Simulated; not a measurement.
# YNb4N: what a guessed cell relaxes into, part 3 of 3

Aim: relax a trial structure of YNb4N and see where it ends.

DFT PBE, scalar-relativistic, plane waves, PAW.

## (4) Final relaxation

The end of the coarse run is made exact in the group found at a tolerance of 0.06 Å and reduced to its primitive cell.

input.yaml

```yaml
crystal:
  lattice:
    - [0.0, 3.9078040089, 3.9078040089]
    - [3.9078040089, 0.0, 3.9078040089]
    - [3.9078040089, 3.9078040089, 0.0]
  atoms:
    - { symbol: "Y", position: [0.25, 0.25, 0.25] }
    - { symbol: Nb, position: [0.8783187528, 0.3650437416, 0.8783187528] }
    - { symbol: Nb, position: [0.8783187528, 0.8783187528, 0.8783187528] }
    - { symbol: Nb, position: [0.3650437416, 0.8783187528, 0.8783187528] }
    - { symbol: Nb, position: [0.8783187528, 0.8783187528, 0.3650437416] }
    - { symbol: "N", position: [0.5, 0.5, 0.5] }
basis:
  ecutwfc: 420
kpoints:
  mp_grid: { grid: [8, 8, 8] }
hamiltonian:
  xc: pbe
scf:
  occupations: { method: gaussian, width: 0.1 }
output:
  forces: true
  stress: true
  eigenvalues: true
relax:
  adjacent_minimum: "off"
  f_tol: 0.01
  max_steps: 80
  cell: { stress_tol: 0.05 }
```

Started as:

```bash
$ dft run input.yaml --threads 1 --pin off --max-ram 2560MiB --backend cpu --events-out ev --progress --plain --runs-dir out
```

The log of the run:

```text
Warning: RAYON_NUM_THREADS=1 ignored (pool sized by the plan → 1); use --threads N
Engine: dft, aarch64-unknown-linux-gnu
Pseudopotentials: kind: paw
Pseudopotential: Y, paw, valence charge 11, recommended cutoff 420 eV (normal), Y.paw
Pseudopotential: Nb, paw, valence charge 13, recommended cutoff 420 eV (normal), Nb.paw
Pseudopotential: N, paw, valence charge 5, recommended cutoff 420 eV (normal), N.paw
Functional definition: PBE
  parameter kappa = 0.804
  parameter beta = 0.06672455060314922
  exchange = pbe_x(kappa = kappa, mu = beta*pi^2/3)
  correlation = pbe_c(beta = beta)
Crystal: 6 atoms, lattice volume = 119.352 Å³
Basis set: ecut = 420 eV, 2277 PW (Γ), exchange–correlation on 80×80×80 points (8 copies of the dense FFT grid, shifted against one another)
Bands: 41, of which v1, the nominal top of the filled ones, is band 34 counted from 1 (33 counted from 0)
Symmetry: 24 space group operations
Space group: F-43m (ITA 216), of the structure as read, at distance tolerance 4.9e-5 Å
k-points: 29 of 512 (time reversal used)
Non-local potential: Y, projectors of the file, l = 0: 3, l = 1: 2, l = 2: 2, l = 3: 1
Non-local potential: Nb, projectors of the file, l = 0: 3, l = 1: 2, l = 2: 2, l = 3: 1
Non-local potential: N, projectors of the file, l = 0: 2, l = 1: 2, l = 2: 1
PAW form: soft (Blöchl's): semilocal exchange-correlation on the pseudo side does not see the compensation charge
PAW one-centre angular grid: Y, 590 points (default); XC on 64 Gauss nodes
PAW one-centre angular grid: Nb, 590 points (default); XC on 64 Gauss nodes
PAW one-centre angular grid: N, 110 points (default); XC on 64 Gauss nodes
Initial density: superposition of atomic densities (neutral atoms: chi_scale 0, normalization atom), corrected by the library's trained network
Initial wavefunctions: pseudopotential atomic-orbital guess
Functional: x = pbe(κ = 0.804, μ = 0.2195149727645171), c = pbe(β = 0.06672455060314922)
SCF iter   1: F=—  HF=-22434.906163 eV  |F-HF|=—  |Δ(HF+E_count)|=         —  Δρ=7.83e-3  dr2=1.23e-1  ethr=1.77e-3  ⟨swp⟩=5.2  Hψ=4671  notcnv=0
preconditioner: auto → Kerker (q_TF=auto, 2.484 Å⁻¹)  [metal: Δε(μ)=0.021 eV  Ē_g=3.751 eV  σ=0.100 eV  W_gap=0.12  n_scr=26 (ndim 8)  ℏωp=18.0 eV  f_vac=0.000  D(μ)=8.24/eV (n_scr^D=88)]
SCF iter   2: F=—  HF=-22434.894334 eV  |F-HF|=—  |Δ(HF+E_count)|=   1.18e-2  Δρ=4.15e-3  dr2=2.72e-2  ethr=1.81e-4  ⟨swp⟩=1.0  Hψ=1421  notcnv=0
SCF iter   3: F=—  HF=-22434.892590 eV  |F-HF|=—  |Δ(HF+E_count)|=   1.74e-3  Δρ=8.23e-4  dr2=5.90e-4  ethr=4.00e-5  ⟨swp⟩=2.0  Hψ=1357  notcnv=0
SCF iter   4: F=—  HF=-22434.892660 eV  |F-HF|=—  |Δ(HF+E_count)|=   7.01e-5  Δρ=1.38e-4  dr2=2.69e-5  ethr=8.67e-7  ⟨swp⟩=2.1  Hψ=1406  notcnv=0
SCF iter   5: F=—  HF=-22434.892666 eV  |F-HF|=—  |Δ(HF+E_count)|=   6.20e-6  Δρ=3.64e-5  dr2=1.28e-6  ethr=3.96e-8  ⟨swp⟩=2.0  Hψ=1508  notcnv=0
SCF iter   6: F=-22434.892666 eV  HF=-22434.892666 eV  |F-HF|=1.02e-8  |Δ(HF+E_count)|=   2.20e-7  Δρ=8.48e-6  dr2=7.71e-8  ethr=1.47e-10  ⟨swp⟩=9.1  Hψ=4729  notcnv=0
SCF 1 converged in 6 iterations: F = -22434.892666 eV  dr2 = 7.71e-8
relax step   1: F+E_penalty+E_count = -22434.89266599 eV  Δ(F+E_penalty+E_count) = +0.000e0 eV  max|allowed force component| = 1.657e-2 eV/Å  Δτ_max = 0.0000 Å  P = -0.129 GPa  Ω = 119.352 Å³  (6 SCF iters, dr2 threshold 1.00e-7 eV, accepted)
Crystal: 6 atoms, lattice volume = 118.910 Å³
Initial density: handed on by an earlier stage of this run
Initial wavefunctions: those handed on with the density
iter 1 solved again at ethr=2.74e-6 eV; its pass at ethr=3.10e-3 eV (dr2=1.86e-3 eV) is discarded
SCF iter   1: F=—  HF=-22434.893108 eV  |F-HF|=—  |Δ(HF+E_count)|=         —  Δρ=8.88e-4  dr2=1.87e-3  ethr=2.74e-6  ⟨swp⟩=1.1  Hψ=4430  notcnv=0
preconditioner: auto → Kerker (q_TF=auto, 2.486 Å⁻¹)  [metal: Δε(μ)=0.002 eV  Ē_g=3.758 eV  σ=0.100 eV  W_gap=0.01  n_scr=26 (ndim 8)  ℏωp=18.0 eV  f_vac=0.000  D(μ)=9.92/eV (n_scr^D=112)]
SCF iter   2: F=—  HF=-22434.892952 eV  |F-HF|=—  |Δ(HF+E_count)|=   1.56e-4  Δρ=3.85e-4  dr2=3.87e-4  ethr=2.74e-6  ⟨swp⟩=1.2  Hψ=1194  notcnv=0
SCF iter   3: F=—  HF=-22434.892906 eV  |F-HF|=—  |Δ(HF+E_count)|=   4.64e-5  Δρ=6.43e-5  dr2=6.74e-6  ethr=5.69e-7  ⟨swp⟩=2.0  Hψ=1427  notcnv=0
SCF iter   4: F=—  HF=-22434.892900 eV  |F-HF|=—  |Δ(HF+E_count)|=   6.03e-6  Δρ=1.57e-5  dr2=6.05e-7  ethr=9.91e-9  ⟨swp⟩=2.0  Hψ=1600  notcnv=0
iter 5 did not close the SCF: its close was put off for the readings that it lacked (scf_convergence_deferred on its scf_iter line)
SCF iter   5: F=-22434.892900 eV  HF=-22434.892900 eV  |F-HF|=5.06e-9  |Δ(HF+E_count)|=   7.41e-8  Δρ=4.08e-6  dr2=2.16e-8  ethr=8.89e-10  ⟨swp⟩=2.0  Hψ=1594  notcnv=0
SCF iter   6: F=-22434.892900 eV  HF=-22434.892900 eV  |F-HF|=9.09e-11  |Δ(HF+E_count)|=   1.27e-9  Δρ=1.02e-6  dr2=1.03e-9  ethr=3.18e-11  ⟨swp⟩=2.2  Hψ=3860  notcnv=0
SCF 2 converged in 6 iterations: F = -22434.892900 eV  dr2 = 1.03e-9
relax step   2: F+E_penalty+E_count = -22434.89289984 eV  Δ(F+E_penalty+E_count) = -2.339e-4 eV  max|allowed force component| = 9.953e-3 eV/Å  Δτ_max = 0.0029 Å  P = +0.195 GPa  Ω = 118.910 Å³  energy of the carried Pulay correction = +2.576e-4 eV  (6 SCF iters, dr2 threshold 4.15e-8 eV, rejected (line search))
Crystal: 6 atoms, lattice volume = 119.157 Å³
iter 1 solved again at ethr=7.84e-7 eV; its pass at ethr=3.10e-3 eV (dr2=5.33e-4 eV) is discarded
SCF iter   1: F=—  HF=-22434.893007 eV  |F-HF|=—  |Δ(HF+E_count)|=         —  Δρ=4.67e-4  dr2=5.32e-4  ethr=7.84e-7  ⟨swp⟩=1.0  Hψ=4409  notcnv=0
preconditioner: auto → Kerker (q_TF=auto, 2.485 Å⁻¹)  [metal: Δε(μ)=0.004 eV  Ē_g=3.756 eV  σ=0.100 eV  W_gap=0.02  n_scr=26 (ndim 8)  ℏωp=18.0 eV  f_vac=0.000  D(μ)=9.79/eV (n_scr^D=112)]
SCF iter   2: F=—  HF=-22434.892966 eV  |F-HF|=—  |Δ(HF+E_count)|=   4.11e-5  Δρ=1.98e-4  dr2=1.08e-4  ethr=7.82e-7  ⟨swp⟩=1.2  Hψ=1194  notcnv=0
SCF iter   3: F=—  HF=-22434.892954 eV  |F-HF|=—  |Δ(HF+E_count)|=   1.20e-5  Δρ=3.55e-5  dr2=2.24e-6  ethr=1.59e-7  ⟨swp⟩=1.9  Hψ=1367  notcnv=0
SCF iter   4: F=—  HF=-22434.892951 eV  |F-HF|=—  |Δ(HF+E_count)|=   3.78e-6  Δρ=7.98e-6  dr2=1.42e-7  ethr=3.29e-9  ⟨swp⟩=2.0  Hψ=1597  notcnv=0
SCF iter   5: F=—  HF=-22434.892951 eV  |F-HF|=—  |Δ(HF+E_count)|=   1.26e-8  Δρ=2.10e-6  dr2=5.64e-9  ethr=2.09e-10  ⟨swp⟩=2.0  Hψ=1595  notcnv=0
SCF iter   6: F=—  HF=-22434.892951 eV  |F-HF|=—  |Δ(HF+E_count)|=  4.44e-10  Δρ=5.53e-7  dr2=3.03e-10  ethr=8.29e-12  ⟨swp⟩=2.0  Hψ=1594  notcnv=0
SCF iter   7: F=-22434.892951 eV  HF=-22434.892951 eV  |F-HF|=3.64e-12  |Δ(HF+E_count)|=  9.09e-11  Δρ=9.06e-8  dr2=1.25e-11  ethr=1.00e-12  ⟨swp⟩=4.0  Hψ=3713  notcnv=0
SCF 3 converged in 7 iterations: F = -22434.892951 eV  dr2 = 1.25e-11
relax step   3: F+E_penalty+E_count = -22434.89295054 eV  Δ(F+E_penalty+E_count) = -2.846e-4 eV  max|allowed force component| = 1.097e-3 eV/Å  Δτ_max = 0.0016 Å  P = +0.007 GPa  Ω = 119.157 Å³  energy of the carried Pulay correction = +1.134e-4 eV  (7 SCF iters, accepted)
Initial wavefunctions: pseudopotential atomic-orbital guess (no wavefunctions were taken with the density)
iter 1 solved again at ethr=7.63e-8 eV; its pass at ethr=3.10e-3 eV (dr2=5.19e-5 eV) is discarded
SCF iter   1: F=—  HF=-22434.892837 eV  |F-HF|=—  |Δ(HF+E_count)|=         —  Δρ=4.10e-6  dr2=6.20e-9  ethr=7.63e-8  ⟨swp⟩=3.4  Hψ=7617  notcnv=0
eigensolver tolerance schedule: the retry pair's looser diagonalisation over-reported the residual by 8365.72 of it (diagonalisation noise at 0.26 of the residual, at the tolerance the schedule requests for it); recorded, not acted on — ethr = c·dr2/N_el stays at c = 1.0e-1
preconditioner: auto → Kerker (q_TF=auto, 2.485 Å⁻¹)  [metal: Δε(μ)=0.003 eV  Ē_g=3.755 eV  σ=0.100 eV  W_gap=0.02  n_scr=26 (ndim 8)  ℏωp=18.0 eV  f_vac=0.000  D(μ)=9.84/eV (n_scr^D=112)]
SCF iter   2: F=—  HF=-22434.892835 eV  |F-HF|=—  |Δ(HF+E_count)|=   1.41e-6  Δρ=2.36e-6  dr2=1.72e-9  ethr=9.12e-12  ⟨swp⟩=3.1  Hψ=2564  notcnv=0
SCF iter   3: F=—  HF=-22434.892835 eV  |F-HF|=—  |Δ(HF+E_count)|=   2.66e-9  Δρ=4.46e-7  dr2=2.70e-10  ethr=2.54e-12  ⟨swp⟩=2.0  Hψ=1591  notcnv=0
iter 4 did not close the SCF: its close was put off for the readings that it lacked (scf_convergence_deferred on its scf_iter line)
SCF iter   4: F=-22434.892835 eV  HF=-22434.892835 eV  |F-HF|=7.28e-12  |Δ(HF+E_count)|=  3.27e-11  Δρ=1.78e-7  dr2=3.27e-11  ethr=1.00e-12  ⟨swp⟩=1.0  Hψ=1189  notcnv=0
iter 5 did not close the SCF: its close was put off for the readings that it lacked (scf_convergence_deferred on its scf_iter line)
SCF iter   5: F=-22434.892835 eV  HF=-22434.892835 eV  |F-HF|=7.28e-12  |Δ(HF+E_count)|=  1.46e-11  Δρ=2.29e-8  dr2=7.30e-13  ethr=1.00e-12  ⟨swp⟩=1.0  Hψ=1189  notcnv=0
iter 6 did not close the SCF: its close was put off for the readings that it lacked (scf_convergence_deferred on its scf_iter line)
SCF iter   6: F=-22434.892835 eV  HF=-22434.892835 eV  |F-HF|=7.28e-12  |Δ(HF+E_count)|=  1.09e-11  Δρ=4.02e-9  dr2=1.90e-14  ethr=1.00e-12  ⟨swp⟩=1.0  Hψ=1189  notcnv=0
iter 7 did not close the SCF: its close was put off for the readings that it lacked (scf_convergence_deferred on its scf_iter line)
SCF iter   7: F=-22434.892835 eV  HF=-22434.892835 eV  |F-HF|=7.28e-12  |Δ(HF+E_count)|=  7.28e-12  Δρ=1.53e-9  dr2=3.85e-15  ethr=1.00e-12  ⟨swp⟩=1.0  Hψ=1189  notcnv=0
SCF iter   8: F=-22434.892835 eV  HF=-22434.892835 eV  |F-HF|=0.00e0  |Δ(HF+E_count)|=    0.00e0  Δρ=6.14e-10  dr2=3.90e-16  ethr=1.00e-12  ⟨swp⟩=1.2  Hψ=2551  notcnv=0
SCF 4 converged in 8 iterations: F = -22434.892835 eV  dr2 = 3.90e-16
relax step   4: F+E_penalty+E_count = -22434.89283531 eV  Δ(F+E_penalty+E_count) = +1.152e-4 eV  max|allowed force component| = 1.099e-3 eV/Å  Δτ_max = 0.0000 Å  P = +0.006 GPa  Ω = 119.157 Å³  stress off target by 5.97e-3 GPa  SCF on the basis re-selected at this cell (its energy is not comparable with the rows above)  (8 SCF iters)
basis re-selected at this cell: Δ(F+E_penalty+E_count) = +1.152e-4 eV, ΔP = -0.001 GPa vs the last step (what re-selecting the basis moved, of the pressure what is left beyond the Pulay correction that the steps carried, after the strain that the cell walked since its last selection, with what the two solves' SCF thresholds leave and, on support functions, any second-order correction that the steps lacked; it is no measure of the basis error at this ecutwfc). This SCF's stress stands 5.97e-3 GPa from its target on what of the cell is left free (relax.cell.stress_tol is 5.00e-2 GPa) and its largest allowed force component is 1.10e-3 eV/Å (relax.f_tol is 1.00e-2 eV/Å): within both
SCF converged after 8 iterations
Free energy (F): -22434.892835 eV
Harris-Foulkes:  -22434.892835 eV  (|F-HF|=0.00e0)
Internal energy: -22434.843654 eV  (E = F + TS)
E sigma→0 (E₀):  -22434.868244 eV
Entropy (-TS):   -0.049182 eV (-8.197 meV/atom)
Fermi energy:    13.487474 eV
--- Per-component energies (eV) ---
  E_band       = -536.260979
  E_kinetic    = 2006.580193
  E_local      = -4369.461846  (includes V_loc(G=0)·N_el)
  E_nonlocal   = 583.490564
  E_hartree    = 1434.120192
  E_xc         = -931.329435
  E_vxc        = -1121.536289  (∫ρ·V_xc dr)
  E_paw        = -15246.350491  (= ΣΔE_a)
  E_vpaw       = -503.574097  (= ΣTr[D̂ρ^β])
  E_aug_tail   = 0.000111  (compensation charges beyond the density's cutoff)
  E_ewald      = -5911.892943
  E_smearing   = -0.049182  (= −TS)
  E_closure    = 0.000000  (closes the sum)
  Σ components = -22434.892835   (vs F -22434.892835, Δ=0.00e0)
--- Forces (eV/Å), atoms counted from 1 ---
  atom   1  Y     -0.00000000     0.00000000    -0.00000000
  atom   2  Nb     0.00109947    -0.00109947     0.00109947
  atom   3  Nb    -0.00109947    -0.00109947    -0.00109947
  atom   4  Nb    -0.00109947     0.00109947     0.00109947
  atom   5  Nb     0.00109947     0.00109947    -0.00109947
  atom   6  N     -0.00000000     0.00000000     0.00000000
  max |Σ_I F_I| component: 3.87e-17 eV/Å
--- Stress (GPa, compression-positive) ---
        0.005972       0.000000       0.000000
        0.000000       0.005972      -0.000000
        0.000000      -0.000000       0.005972
  P = ⅓ Tr σ = 0.0060 GPa (0.060 kbar)
--- Band table (eV; the first three rows and the last of 29) ---
  k-point 0: bands = ["-41.1470", "-40.8222", "-40.8222", "-40.8222", "-28.2392", "-18.3958", "-17.5651", "-17.5651", "-17.5651", "-17.3008", "-17.3008", "-16.6062", "-16.6062", "-16.6062", "-16.3384", "-16.3384", "-16.3384", "-8.3068", "-8.3068", "-8.3068", "1.1863", "8.4180", "10.1836", "10.4478", "10.4478", "10.4478", "10.8078", "10.8078", "10.8078", "11.9131", "11.9131", "13.4700", "13.4700", "13.4700", "15.0936", "15.0936", "15.7040", "15.7040", "15.7040", "16.3362", "16.3362"]
  k-point 1: bands = ["-41.1388", "-40.8309", "-40.8222", "-40.8222", "-28.2394", "-18.3530", "-17.5525", "-17.5453", "-17.5453", "-17.2909", "-17.2909", "-16.6313", "-16.6313", "-16.6061", "-16.4053", "-16.3473", "-16.3473", "-8.3087", "-8.3062", "-8.3062", "1.1960", "8.5535", "9.9640", "10.5090", "10.5090", "10.5791", "10.9171", "10.9171", "11.1582", "11.9901", "11.9901", "13.3448", "13.3552", "13.3552", "14.8941", "14.8941", "15.4955", "15.8026", "15.8026", "16.2898", "16.2898"]
  k-point 2: bands = ["-41.1168", "-40.8544", "-40.8223", "-40.8223", "-28.2398", "-18.2435", "-17.5060", "-17.4998", "-17.4998", "-17.2523", "-17.2523", "-16.7089", "-16.7089", "-16.6060", "-16.5888", "-16.3644", "-16.3644", "-8.3132", "-8.3046", "-8.3046", "1.2181", "8.8750", "9.8870", "10.6768", "10.6768", "10.7906", "11.1809", "11.1809", "11.7402", "12.2243", "12.2243", "13.0732", "13.1138", "13.1138", "14.5188", "14.5188", "14.9433", "15.7144", "15.7394", "15.7394", "16.2201"]
  k-point 28: bands = ["-41.0317", "-40.9423", "-40.8226", "-40.8226", "-28.2406", "-17.7930", "-17.5775", "-17.3580", "-17.2979", "-17.1684", "-17.1040", "-16.9630", "-16.9534", "-16.7491", "-16.7424", "-16.5035", "-16.4990", "-8.3142", "-8.3056", "-8.3050", "1.2601", "10.2978", "10.7089", "10.7351", "11.3446", "11.3984", "11.5574", "11.7991", "12.0678", "12.1657", "12.5086", "12.5589", "13.0481", "13.5242", "13.6870", "13.8200", "14.2150", "14.4647", "14.5221", "14.7986", "15.3749"]
--- Relaxed structure (3 steps of the walk, 2 accepted, 1 SCFs on fresh bases) ---
  F+E_penalty+E_count = -22434.89283531 eV   max|allowed force component| = 1.099e-3 eV/Å   (the final SCF, on the basis selected at the relaxed cell)
  cell:  # Å, volume = 119.1569 Å³
    - [-1.375750448881809e-33, 3.905678170434189, 3.905678170434189]
    - [3.905678170434189, -2.0891025334871916e-33, 3.905678170434189]
    - [3.905678170434189, 3.905678170434189, -2.7515008977636183e-33]
  atoms:
    - { symbol: Y, position: [0.25, 0.25, 0.25] }
    - { symbol: Nb, position: [0.8782016982635434, 0.36539490520936946, 0.8782016982635436] }
    - { symbol: Nb, position: [0.8782016982635434, 0.8782016982635434, 0.8782016982635434] }
    - { symbol: Nb, position: [0.36539490520936946, 0.8782016982635434, 0.8782016982635436] }
    - { symbol: Nb, position: [0.8782016982635434, 0.8782016982635434, 0.36539490520936946] }
    - { symbol: N, position: [0.5, 0.5, 0.5] }
```

Wall time 59 s (1 thread of Arm Neoverse V1, shared host); peak memory 0.42 GiB.

Step by step:

| step | energy from step 1 (eV/cell) | largest force component (eV/Å) | pressure (GPa) | volume (Å³) |
| --- | --- | --- | --- | --- |
| 1 | 0.0000 | 0.0166 | -0.13 | 119.35 |
| 2 | -0.0002 | 0.0100 | 0.20 | 118.91 |
| 3 | -0.0003 | 0.0011 | 0.01 | 119.16 |
| 4 | -0.0002 | 0.0011 | 0.01 | 119.16 |

Step 1 is the start. Step 4 repeats the geometry before it on a plane-wave basis chosen anew for that cell, so its energy need not be comparable with the rows above. Step 2 was tried and not accepted.

Lengths and angles in the start's conventional setting:

|  | before | after | change |
| --- | --- | --- | --- |
| a (Å) | 7.816 | 7.811 | -0.1 % |
| b (Å) | 7.816 | 7.811 | -0.1 % |
| c (Å) | 7.816 | 7.811 | -0.1 % |
| volume (Å³/atom) | 19.89 | 19.86 | -0.2 % |
| shortest distance (Å) | 2.690 | 2.691 | 0.0 % |
| space group (0.01 Å) | F-43m | F-43m | same |

The run keeps the 24 symmetry operations of the start, so it could not have lowered the symmetry.

## (5) What came out

The summary covers parts 1 to 3. Changes of volume or cell count from the first structure of part 1.

| quantity | value |
| --- | --- |
| symmetry at the end (tolerance 0.05 Å) | space group F-43m (No. 216) |
| conventional cell | a = 7.811 Å, b = 7.811 Å, c = 7.811 Å, α = 90.00°, β = 90.00°, γ = 90.00° |
| volume | 19.86 Å³/atom |
| energy over the elements (uncorrected; H, N, O, F and Cl as molecules) | +1.16 eV/atom |
| gap on the mesh | none (metal) |

**Reading.** The space group F-43m (No. 216) is kept, and the volume per atom grows by 6.8 % from the first guess. The formation energy is positive, so the separate elements lie lower. No finished test with a distortion of lower symmetry is shown, so the end may be a saddle point. Where forces pass 15 eV/Å atoms stand far too close, the PAW spheres overlap strongly and those numbers are rough. Other magnetic orders were not searched.
